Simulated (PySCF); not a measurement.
# CsNa (NaCs): BHLYP/def2-TZVPPD (core potential)

Aim: the vertical ionisation energy of CsNa (NaCs) at BHLYP/def2-TZVPPD (core potential), from 2 runs. 

The calculation is run with PySCF 2.14.0.

5 further runs of the same task are left out: 5 set aside as unsound or not needed.

### Step 1. The system as given

CsNa: 2 atoms, total charge 0, spin state singlet. SMILES: `[Na][Cs]`. The coordinates come from a PBE0-D4/def2-TZVP relaxation.

Bond lengths: Na1–Cs2 3.905 Å.

### Step 2. The energy at BHLYP/def2-TZVPPD (core potential)

Input file input.py:

```python
from pyscf import gto, dft

system = gto.M(
    atom=[
    ('Na', (0.000000, 0.000000, -0.259290)),
    ('Cs', (-0.000000, -0.000000, 3.645610)),
],
    verbose=3,
    spin=0,
    basis='def2-tzvppd',
    ecp={'Cs': 'def2-svp'},
    max_memory=1860,
)

myscf = dft.RKS(system)
myscf.xc = 'bhandhlyp'
myscf.grids.level = 5
myscf.conv_tol = 1e-10
myscf.kernel()
if not myscf.converged:
    myscf = myscf.newton().run(myscf.mo_coeff, myscf.mo_occ)

energy = myscf.e_tot
print(f'total energy: {energy:.8f} hartree')
```

On the command line:

```bash
$ OMP_NUM_THREADS=1 python input.py
```

The log of the run:

```text
converged SCF energy = -182.370118549746
total energy: -182.37011855 hartree
```

Wall time 3.9 s (1 thread of Arm Neoverse V2, shared host); peak memory 0.34 GiB.

### Step 3. The doublet cation, same level

Input file input.xyz:

```xyz
2
CsNa
Na     0.000000     0.000000    -0.259290
Cs     0.000000     0.000000     3.645610
```

Input file calc.py:

```python
from pyscf import gto, dft

mol = gto.M(
    atom='input.xyz',
    max_memory=1860,
    charge=1,
    verbose=3,
    basis='def2-tzvppd',
    ecp={'Cs': 'def2-svp'},
    spin=1,
)

myscf = dft.UKS(mol, xc='bhandhlyp')
myscf.grids.level = 5
myscf.conv_tol = 1e-10
myscf.kernel()
if not myscf.converged:
    myscf = myscf.newton().run(myscf.mo_coeff, myscf.mo_occ)

e_final = myscf.e_tot
print('E = %.10f Eh' % e_final)
```

On the command line:

```bash
$ OMP_NUM_THREADS=1 python calc.py
```

The log of the run:

```text
converged SCF energy = -182.219850240836  <S^2> = 0.75007481  2S+1 = 2.0000748
E = -182.2198502408 Eh
```

It took 6 s on 1 thread of Arm Neoverse V2, shared host; peak memory 0.35 GiB.

### Step 4. Results

At BHLYP/def2-TZVPPD (core potential):

```
                                          quantity          value
                        singlet CsNa: total energy  -182.37012 Eh
                       singlet CsNa: dipole moment         4.91 D
                         singlet CsNa: HOMO energy       -3.29 eV
                         singlet CsNa: LUMO energy       -0.88 eV
                       singlet CsNa: HOMO–LUMO gap        2.42 eV
                      doublet cation: total energy  -182.21985 Eh
doublet cation: HOMO energy (highest over α and β)       -7.90 eV
 doublet cation: LUMO energy (lowest over α and β)       -4.93 eV
                              doublet cation: ⟨S²⟩          0.750
vertical ionisation energy (to the doublet cation)       4.089 eV
```

What this shows: The vertical ionisation energy comes to 4.09 eV (395 kJ/mol). −ε(HOMO) before ionisation, 3.29 eV, is 0.80 eV below this ionisation energy.
